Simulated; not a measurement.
# Cf in [Xe] 4f14 5d10 5f10 6s1 6p6 7s2 6f1: an all-electron calculation

Wanted: eigenvalues, radial structure and energy terms of neutral californium.

The numbers are computed with a radial shooting solver on a logarithmic mesh, Libxc functionals (scalar-relativistic Kohn-Sham, LDA (Slater exchange, Perdew-Zunger correlation), spin-polarised, spherical densities, finite nucleus; open shells are filled with parallel spins first), except any that are marked as measured or tabulated.

**1. Starting point**

- element: californium (Z = 98)
- charge: 0
- electrons: 98
- configuration: [Xe] 4f14 5d10 5f10 6s1 6p6 7s2 6f1
- nuclear rms radius: 5.8435 fm

The outer shells:

Cf
```
[Xe] core
4f [↑↓][↑↓][↑↓][↑↓][↑↓][↑↓][↑↓]
5d [↑↓][↑↓][↑↓][↑↓][↑↓]
5f [↑↓][↑↓][↑↓][↑ ][↑ ][↑ ][↑ ]
6s [↑ ]
6p [↑↓][↑↓][↑↓]
7s [↑↓]
6f [↑ ][  ][  ][  ][  ][  ][  ]
```

In the logs a row gives level, spin channel, occupation and eigenvalue; Etot, Ekin, Encl (electron-nucleus), Eh (Hartree) and Exc are energies, all in hartree; err is the last residual, it the number of iterations.

**2. Self-consistent calculation**

Settings of this run:

```text
Z 98
configuration [Xe] 4f14 5d10 5f10 6s1 6p6 7s2 6f1
relativity scalar-relativistic
functional lda,pz
spin polarised
nucleus finite rms 5.8435 fm
c 137.035999084
```

Log:

```text
1s      1   1.0000       -4975.82794541
2s      1   1.0000        -954.03398568
2p      1   3.0000        -774.45157462
3s      1   1.0000        -245.95220413
3p      1   3.0000        -196.82219709
3d      1   5.0000        -158.13472572
4s      1   1.0000         -65.14512073
4p      1   3.0000         -49.13126627
4d      1   5.0000         -34.41606076
4f      1   7.0000         -19.33434225
5s      1   1.0000         -15.16319270
5p      1   3.0000         -10.05060483
5d      1   5.0000          -5.06982732
5f      1   7.0000          -0.56163197
6s      1   1.0000          -2.47602104
6p      1   3.0000          -1.25951740
7s      1   1.0000          -0.34438077
6f      1   1.0000          -0.01671004
1s      2   1.0000       -4975.82411983
2s      2   1.0000        -954.03073896
2p      2   3.0000        -774.44852782
3s      2   1.0000        -245.93162791
3p      2   3.0000        -196.80079996
3d      2   5.0000        -158.11697377
4s      2   1.0000         -65.12860291
4p      2   3.0000         -49.11544970
4d      2   5.0000         -34.39873001
4f      2   7.0000         -19.31161850
5s      2   1.0000         -15.09944034
5p      2   3.0000          -9.97196892
5d      2   5.0000          -4.97704330
5f      2   3.0000          -0.46579914
6s      2   0.0000          -2.37876015
6p      2   3.0000          -1.18778320
7s      2   1.0000          -0.33367068
6f      2   0.0000          -0.01119484
Etot -32894.978024309436
Ekin 39747.75207965932
Encl -84236.10153703384
Eh 12107.224850347497
Exc -513.8534172824161
err 2.2567852695079337e-09
it 17
```

**3. Shells**

From the orbitals of this run (lengths in bohr):

| level | occupation | energy (eV) | <r> | outermost maximum (interpolated) | 90 % within | nodes |
| --- | --- | --- | --- | --- | --- | --- |
| 1s up | 1 | -135399 | 0.01241 | 0.00722 | 0.0231 | 0 |
| 1s down | 1 | -135399 | 0.01241 | 0.00722 | 0.0231 | 0 |
| 2s up | 1 | -25961 | 0.05202 | 0.0437 | 0.0815 | 1 |
| 2s down | 1 | -25960 | 0.05202 | 0.0437 | 0.0815 | 1 |
| 2p up | 3 | -21074 | 0.04936 | 0.0381 | 0.0809 | 0 |
| 2p down | 3 | -21074 | 0.04936 | 0.0381 | 0.0809 | 0 |
| 3s up | 1 | -6692.7 | 0.1344 | 0.124 | 0.198 | 2 |
| 3s down | 1 | -6692.1 | 0.1344 | 0.124 | 0.198 | 2 |
| 3p up | 3 | -5355.8 | 0.1401 | 0.129 | 0.210 | 1 |
| 3p down | 3 | -5355.2 | 0.1401 | 0.129 | 0.210 | 1 |
| 3d up | 5 | -4303.1 | 0.1279 | 0.105 | 0.198 | 0 |
| 3d down | 5 | -4302.6 | 0.1278 | 0.105 | 0.198 | 0 |
| 4s up | 1 | -1772.7 | 0.2891 | 0.276 | 0.413 | 3 |
| 4s down | 1 | -1772.2 | 0.2891 | 0.276 | 0.413 | 3 |
| 4p up | 3 | -1336.9 | 0.3142 | 0.298 | 0.453 | 2 |
| 4p down | 3 | -1336.5 | 0.3142 | 0.298 | 0.453 | 2 |
| 4d up | 5 | -936.51 | 0.3249 | 0.300 | 0.479 | 1 |
| 4d down | 5 | -936.04 | 0.3248 | 0.300 | 0.479 | 1 |
| 4f up | 7 | -526.11 | 0.3157 | 0.257 | 0.485 | 0 |
| 4f down | 7 | -525.50 | 0.3156 | 0.257 | 0.485 | 0 |
| 5s up | 1 | -412.61 | 0.5894 | 0.563 | 0.831 | 4 |
| 5s down | 1 | -410.88 | 0.5887 | 0.563 | 0.830 | 4 |
| 5p up | 3 | -273.49 | 0.6674 | 0.630 | 0.948 | 3 |
| 5p down | 3 | -271.35 | 0.6662 | 0.629 | 0.947 | 3 |
| 5d up | 5 | -137.96 | 0.7736 | 0.704 | 1.12 | 2 |
| 5d down | 5 | -135.43 | 0.7720 | 0.703 | 1.12 | 2 |
| 6s up | 1 | -67.376 | 1.288 | 1.18 | 1.83 | 5 |
| 6s down | 0 | -64.729 | 1.297 | 1.18 | 1.84 | 5 |
| 6p up | 3 | -34.273 | 1.609 | 1.43 | 2.32 | 4 |
| 6p down | 3 | -32.321 | 1.634 | 1.44 | 2.37 | 4 |
| 5f up | 7 | -15.283 | 1.141 | 0.871 | 1.82 | 1 |
| 5f down | 3 | -12.675 | 1.164 | 0.868 | 1.88 | 1 |
| 7s up | 1 | -9.371 | 3.337 | 2.94 | 4.81 | 6 |
| 7s down | 1 | -9.080 | 3.391 | 2.99 | 4.89 | 6 |
| 6f up | 1 | -0.455 | 16.34 | 15.3 | 23.0 | 2 |
| 6f down | 0 | -0.305 | 17.54 | 16.3 | 25.1 | 2 |

The radial density on a logarithmic grid:

| r (bohr) | 4πr²ρ (e/bohr) |
| --- | --- |
| 0.000616 | 16.80 |
| 0.00107 | 33.51 |
| 0.00186 | 62.16 |
| 0.00323 | 102.4 |
| 0.00560 | 138.3 |
| 0.00973 | 140.1 |
| 0.0169 | 126.8 |
| 0.0294 | 178.0 |
| 0.0510 | 177.5 |
| 0.0885 | 175.6 |
| 0.154 | 143.5 |
| 0.267 | 141.7 |
| 0.464 | 54.33 |
| 0.806 | 37.19 |
| 1.40 | 12.78 |
| 2.43 | 2.478 |
| 4.22 | 0.4609 |
| 7.33 | 0.02605 |
| 12.7 | 0.06905 |
| 22.1 | 0.03557 |

Radial Coulomb (F) and exchange (G) integrals, eV:

| integral | shells | value |
| --- | --- | --- |
| F0 | 6f, 6f | 1.503 |
| F2 | 6f, 6f | 0.854 |
| F4 | 6f, 6f | 0.576 |
| F6 | 6f, 6f | 0.429 |
| F0 | 6f, 7s | 1.865 |
| G3 | 6f, 7s | 0.021 |
| F0 | 6f, 5f | 1.868 |
| F2 | 6f, 5f | 0.024 |
| F4 | 6f, 5f | 0.002 |
| F6 | 6f, 5f | 0.001 |

X-ray form factor f at sin θ/λ (1/Å): 0.05: 95.61, 0.15: 87.83, 0.25: 78.48, 0.4: 65.88, 0.6: 53.52, 1: 38.24, 1.5: 27.01.

**4. Results**

```
                        quantity                   value
                    total energy     -32894.9780 hartree
exchange-correlation share of it                  1.56 %
                            −T/E                  1.2083
          highest occupied level        6f up, -0.455 eV
    most extended occupied level  6f up, <r> = 16.3 bohr
 radius at density 0.001 e/bohr³               4.73 bohr
    maxima of the radial density                       5
```

**Reading.** The radial density shows 5 maxima for 7 occupied principal shells; where shells overlap, one shows as a shoulder or not at all. Relativity lifts −T/E to 1.208. This is not the tabulated ground configuration, so its levels and sizes aren't those of the ground state, and no measured value stands beside it.

Timing: the run behind this needed 0.41 s (wall time) on one thread (processor not recorded).
